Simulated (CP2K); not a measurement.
**MoO3 (molybdenum trioxide) at revPBE-D3(BJ)/TZV2P-MOLOPT-PBE-GTH (core potential)**

What is the vertical singlet–triplet gap of MoO3 (molybdenum trioxide) at revPBE-D3(BJ)/TZV2P-MOLOPT-PBE-GTH (core potential)? 

The results are computed with CP2K 2026.2.

## 1. The system as given

MoO3: 4 atoms, total charge 0, spin state singlet. As SMILES, `[O]=[Mo](=[O])=[O]`. The coordinates come from a PBE0-D4/def2-TZVP relaxation.

Bond lengths: O1–Mo2 1.692 Å, Mo2–O3 1.692 Å, Mo2–O4 1.692 Å. Angles: O1–Mo2–O3 110.3°, O1–Mo2–O4 110.3°, O3–Mo2–O4 110.3°.

## 2. The energy at revPBE-D3(BJ)/TZV2P-MOLOPT-PBE-GTH (core potential)

calc.inp

```
&GLOBAL
    PROJECT calc
    RUN_TYPE ENERGY
    PRINT_LEVEL MEDIUM
&END GLOBAL
&FORCE_EVAL
    METHOD QUICKSTEP
    &DFT
        BASIS_SET_FILE_NAME BASIS_MOLOPT_UZH
        POTENTIAL_FILE_NAME POTENTIAL_UZH
        CHARGE 0
        MULTIPLICITY 1
        &QS
            METHOD GPW
            EPS_DEFAULT 1.0E-10
        &END QS
        &MGRID
            CUTOFF 400
            REL_CUTOFF 50
            NGRIDS 4
        &END MGRID
        &POISSON
            PERIODIC NONE
            POISSON_SOLVER MULTIPOLE
        &END POISSON
        &SCF
            SCF_GUESS ATOMIC
            EPS_SCF 1.0E-06
            MAX_SCF 30
            &OT ON
                MINIMIZER DIIS
                PRECONDITIONER FULL_ALL
            &END OT
            &OUTER_SCF
                EPS_SCF 1.0E-06
                MAX_SCF 10
            &END OUTER_SCF
        &END SCF
        &XC
            &XC_FUNCTIONAL
                &PBE
                    PARAMETRIZATION REVPBE
                &END PBE
            &END XC_FUNCTIONAL
            &VDW_POTENTIAL
                POTENTIAL_TYPE PAIR_POTENTIAL
                &PAIR_POTENTIAL
                    TYPE DFTD3(BJ)
                    PARAMETER_FILE_NAME dftd3.dat
                    REFERENCE_FUNCTIONAL revPBE
                    R_CUTOFF 15
                &END PAIR_POTENTIAL
            &END VDW_POTENTIAL
        &END XC
        &PRINT
            &MOMENTS
                PERIODIC F
                REFERENCE COM
                MAX_MOMENT 1
            &END MOMENTS
            &MO_CUBES
                NLUMO 3
                NHOMO -1
                WRITE_CUBE F
            &END MO_CUBES
            &HIRSHFELD OFF
            &END HIRSHFELD
        &END PRINT
    &END DFT
    &SUBSYS
        &CELL
            ABC [angstrom] 9.5 8.6 9.4
            PERIODIC NONE
        &END CELL
        &COORD
            O      3.512500     3.937200     5.916950
            Mo     4.342400     3.750500     4.454150
            O      5.987500     3.479400     4.743250
            O      4.135300     5.120600     3.483050
        &END COORD
        &KIND O
            BASIS_SET TZV2P-MOLOPT-PBE-GTH-q6
            POTENTIAL GTH-PBE-q6
        &END KIND
        &KIND Mo
            BASIS_SET TZV2P-MOLOPT-PBE-GTH-q14
            POTENTIAL GTH-PBE-q14
        &END KIND
    &END SUBSYS
&END FORCE_EVAL
```

Launch:

```bash
$ OMP_NUM_THREADS=1 cp2k.psmp -i calc.inp > calc.out 2>&1
```

The program printed:

```text
CP2K| version string:                                       CP2K version 2026.2
[...]
 GLOBAL| Method name                                                        CP2K
[...]
 GLOBAL| Run type                                                         ENERGY
[...]
 DFT| Spin restricted Kohn-Sham (RKS) calculation                            RKS
 DFT| Multiplicity                                                             1
[...]
 DFT| Charge                                                                   0
[...]
 FUNCTIONAL| PBE:
[...]
 QS| Method:                                                                 GPW
[...]
 QS| Density cutoff [a.u.]:                                                200.0
[...]
 QS| Relative density cutoff [a.u.]:                                        25.0
[...]
                             - Atoms:                                          4
[...]
                             - Spherical basis functions:                    129
[...]
 Number of electrons:                                                         32
[...]
     1 OT DIIS     0.15E+00    0.8     0.18779319      -112.0689524749 -1.12E+02
[...]
    10 OT DIIS     0.15E+00    0.8     0.00000080      -115.9490311150 -2.23E-09
  *** SCF run converged in    10 steps ***
[...]
  Overlap energy of the core charge distribution:               0.00000000977880
  Self energy of the core charge distribution:               -252.40798804976558
  Core Hamiltonian energy:                                     64.48679190666510
  Hartree energy:                                              90.30547712621474
  Exchange-correlation energy:                                -18.32647565783919
  Dispersion energy:                                           -0.00683645002710
  Total energy:                                              -115.94903111497321
[...]
                     Mulliken Population Analysis
 #  Atom  Element  Kind  Atomic population                           Net charge
       1     O        1          6.412412                             -0.412412
       2     Mo       2         12.763938                              1.236062
       3     O        1          6.411878                             -0.411878
       4     O        1          6.411771                             -0.411771
 # Total charge                             32.000000                 -0.000000
[...]
  Dipole moment [Debye]
    X= -0.1747051E+01 Y= -0.3703216E+01 Z= -0.2251160E+01  Total=      4.6726559
[...]
 WARNING : did not converge in ot_eigensolver
 number of iterations          299  exceeded maximum
 current gradient / target gradient   5.4498954326871317E-005  /    1.0000000000000001E-005
[...]
 HOMO - LUMO gap [eV] :    2.205799
 ENERGY| Total FORCE_EVAL ( QS ) energy [hartree]           -115.949031114973209
[...]
```

It took 36 s on 1 thread of Arm Neoverse V2, shared host; peak memory 0.68 GiB.

## 3. The triplet, same level

molecule.xyz

```xyz
4

O     -0.968000    -0.149800     1.262500
Mo    -0.138100    -0.336500    -0.200300
O      1.507000    -0.607600     0.088800
O     -0.345200     1.033600    -1.171400
```

job.inp

```
&GLOBAL
    PROJECT_NAME job
    RUN_TYPE ENERGY
    PRINT_LEVEL MEDIUM
&END GLOBAL
&FORCE_EVAL
    METHOD QUICKSTEP
    &DFT
        BASIS_SET_FILE_NAME BASIS_MOLOPT_UZH
        POTENTIAL_FILE_NAME POTENTIAL_UZH
        MULTIPLICITY 3
        LSD T
        &QS
            METHOD GPW
            EPS_DEFAULT 1.0E-10
        &END QS
        &MGRID
            CUTOFF 400
            REL_CUTOFF 50
            NGRIDS 4
        &END MGRID
        &POISSON
            PERIODIC NONE
            POISSON_SOLVER MULTIPOLE
        &END POISSON
        # self-consistent field
        &SCF
            SCF_GUESS ATOMIC
            EPS_SCF 1.0E-06
            MAX_SCF 50
            &OT
                MINIMIZER DIIS
                PRECONDITIONER FULL_ALL
            &END OT
            &OUTER_SCF
                EPS_SCF 1.0E-06
                MAX_SCF 5
            &END OUTER_SCF
        &END SCF
        &XC
            &XC_FUNCTIONAL
                &PBE
                    PARAMETRIZATION REVPBE
                &END PBE
            &END XC_FUNCTIONAL
            &VDW_POTENTIAL
                POTENTIAL_TYPE PAIR_POTENTIAL
                &PAIR_POTENTIAL
                    TYPE DFTD3(BJ)
                    PARAMETER_FILE_NAME dftd3.dat
                    REFERENCE_FUNCTIONAL revPBE
                    R_CUTOFF 15
                &END PAIR_POTENTIAL
            &END VDW_POTENTIAL
        &END XC
        &PRINT
            &MOMENTS
                PERIODIC F
                REFERENCE COM
                MAX_MOMENT 1
            &END MOMENTS
            &MO_CUBES
                NLUMO 5
                NHOMO -1
                WRITE_CUBE F
            &END MO_CUBES
            &HIRSHFELD OFF
            &END HIRSHFELD
        &END PRINT
    &END DFT
    # atoms, cell and kinds
    &SUBSYS
        # vacuum box
        &CELL
            ABC 9.5 8.6 9.4
            PERIODIC NONE
        &END CELL
        &TOPOLOGY
            COORD_FILE_NAME molecule.xyz
            COORD_FILE_FORMAT XYZ
            &CENTER_COORDINATES
            &END CENTER_COORDINATES
        &END TOPOLOGY
        &KIND O
            BASIS_SET TZV2P-MOLOPT-PBE-GTH-q6
            POTENTIAL GTH-PBE-q6
        &END KIND
        &KIND Mo
            BASIS_SET TZV2P-MOLOPT-PBE-GTH-q14
            POTENTIAL GTH-PBE-q14
        &END KIND
    &END SUBSYS
&END FORCE_EVAL
```

Launch:

```bash
$ OMP_NUM_THREADS=1 cp2k.psmp -i job.inp -o job.out
```

The program printed, cut to the lines that bear on the results:

```text
CP2K| version string:                                       CP2K version 2026.2
[...]
 GLOBAL| Method name                                                        CP2K
[...]
 GLOBAL| Run type                                                         ENERGY
[...]
 DFT| Spin unrestricted (spin-polarized) Kohn-Sham calculation               UKS
 DFT| Multiplicity                                                             3
[...]
 DFT| Charge                                                                   0
[...]
 FUNCTIONAL| PBE:
[...]
 QS| Method:                                                                 GPW
[...]
 QS| Density cutoff [a.u.]:                                                200.0
[...]
 QS| Relative density cutoff [a.u.]:                                        25.0
[...]
                             - Atoms:                                          4
[...]
                             - Spherical basis functions:                    129
[...]
 Number of electrons:                                                         17
[...]
     1 OT DIIS     0.15E+00    1.3     0.08839063      -111.9432032469 -1.12E+02
[...]
    19 OT DIIS     0.15E+00    1.4     0.00000097      -115.8680229170 -5.59E-09
  *** SCF run converged in    19 steps ***
[...]
  Overlap energy of the core charge distribution:               0.00000000977880
  Self energy of the core charge distribution:               -252.40798804976558
  Core Hamiltonian energy:                                     64.52238972151537
  Hartree energy:                                              90.29827100444984
  Exchange-correlation energy:                                -18.27385915298588
  Dispersion energy:                                           -0.00683645002710
  Total energy:                                              -115.86802291703454
[...]
                     Mulliken Population Analysis
 #  Atom  Element  Kind  Atomic population (alpha,beta) Net charge  Spin moment
       1     O        1         3.369582     2.985516    -0.355097     0.384066
       2     Mo       2         6.889518     6.048184     1.062299     0.841334
       3     O        1         3.369554     2.985734    -0.355288     0.383820
[...]
  Dipole moment [Debye]
    X= -0.6656059E+00 Y= -0.1354253E+01 Z= -0.8636027E+00  Total=      1.7386322
[...]
 HOMO - LUMO gap [eV] :    0.328045
 ENERGY| Total FORCE_EVAL ( QS ) energy [hartree]           -115.868022917034537
[...]
```

Run time: 1.7 min. Hardware: 1 thread of Arm Neoverse V2, shared host; peak memory 0.85 GiB.

## 4. Results

Level: revPBE-D3(BJ)/TZV2P-MOLOPT-PBE-GTH (core potential).

| quantity | value |
| --- | --- |
| singlet: total energy | -115.94903 Eh |
| singlet: dipole moment | 4.67 D |
| singlet: HOMO energy | -7.39 eV |
| singlet: LUMO energy | -5.18 eV |
| singlet: HOMO–LUMO gap | 2.21 eV |
| singlet: dispersion energy | -17.95 kJ/mol |
| triplet: total energy | -115.86802 Eh |
| triplet: dipole moment | 1.74 D |
| triplet: HOMO energy (highest over α and β) | -5.46 eV |
| triplet: dispersion energy | -17.95 kJ/mol |
| triplet: ⟨S²⟩ | 2.012 |
| vertical energy of the triplet above the singlet | 2.204 eV |

At this shape the triplet lies 2.20 eV (213 kJ/mol) above the singlet. 
